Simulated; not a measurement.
# ScGa5N6: the cost of one run

Method: DFT PBE, scalar-relativistic, plane waves, PAW.

## 1. The structure to begin with

It takes space group P4/mmm (No. 123, tetragonal). The conventional cell has a = 3.441 Å, b = 3.441 Å, c = 14.600 Å, α = 90.00°, β = 90.00°, γ = 90.00°. Sc (site symmetry 4/mmm) is surrounded by 6 N at 2.43 Å. Around Ga (site symmetry 4mm) lie 6 N at 2.43 Å. Around Ga (site symmetry 4/mmm) lie 6 N at 2.43 Å. N (site symmetry 4mm) is surrounded by 6 Ga at 2.43 Å. Around N (site symmetry 4mm) lie 5 Ga at 2.43 Å and 1 Sc at 2.43 Å. N (site symmetry 4/mmm) is surrounded by 4 Sc at 2.43 Å and 2 Ga at 2.43 Å. Around N (site symmetry 4/mmm) lie 6 Ga at 2.43 Å.

Coordinates:

```cif
data_structure
_symmetry_space_group_name_H-M 'P4/mmm'
_symmetry_Int_Tables_number 123
_cell_length_a 3.4413
_cell_length_b 3.4413
_cell_length_c 14.6004
_cell_angle_alpha 90.000
_cell_angle_beta 90.000
_cell_angle_gamma 90.000
_cell_volume 172.91
loop_
_atom_site_label
_atom_site_type_symbol
_atom_site_symmetry_multiplicity
_atom_site_Wyckoff_symbol
_atom_site_fract_x
_atom_site_fract_y
_atom_site_fract_z
_atom_site_occupancy
Sc1 Sc 1 c 0.50000 0.50000 0.00000 1
Ga1 Ga 2 g 0.00000 0.00000 0.83333 1
Ga2 Ga 2 h 0.50000 0.50000 0.33333 1
Ga3 Ga 1 b 0.00000 0.00000 0.50000 1
N1 N 2 g 0.00000 0.00000 0.66667 1
N2 N 2 h 0.50000 0.50000 0.83333 1
N3 N 1 a 0.00000 0.00000 0.00000 1
N4 N 1 d 0.50000 0.50000 0.50000 1
```

The start is an ordering of an alloy on its end members' structure types: elements ordered on the sites of the GaN type, Ga/Sc on Ga (P4/mmm, No. 123).

## 2. A first look at the guess

input.yaml reads:

```yaml
crystal:
  lattice:
    - [3.44133669, 0.0, 0.0]
    - [0.0, 3.44133669, 0.0]
    - [0.0, 0.0, 14.60035506]
  atoms:
    - { symbol: Sc, position: [0.5, 0.5, 0.0] }
    - { symbol: Ga, position: [0.0, 0.0, 0.83333333] }
    - { symbol: Ga, position: [0.0, 0.0, 0.16666667] }
    - { symbol: Ga, position: [0.5, 0.5, 0.33333333] }
    - { symbol: Ga, position: [0.0, 0.0, 0.5] }
    - { symbol: Ga, position: [0.5, 0.5, 0.66666667] }
    - { symbol: "N", position: [0.0, 0.0, 0.66666667] }
    - { symbol: "N", position: [0.5, 0.5, 0.83333333] }
    - { symbol: "N", position: [0.0, 0.0, 0.0] }
    - { symbol: "N", position: [0.5, 0.5, 0.16666667] }
    - { symbol: "N", position: [0.0, 0.0, 0.33333333] }
    - { symbol: "N", position: [0.5, 0.5, 0.5] }
basis:
  ecutwfc: 420
kpoints:
  mp_grid: { grid: [6, 6, 2] }
hamiltonian:
  xc: pbe
scf:
  occupations: { method: gaussian, width: 0.1 }
  lower_state_search: "off"
output:
  forces: true
  stress: true
  eigenvalues: true
```

The run is started by

```bash
$ dft run input.yaml --threads 1 --pin off --max-ram 2560MiB --backend cpu --events-out ev --progress --plain --runs-dir out
```

Q: Estimate wall time and peak memory on 1 thread of Intel Xeon at 2.50GHz (Skylake/Cascade Lake), shared host.

About 26 s, with a peak of 0.54 GiB.
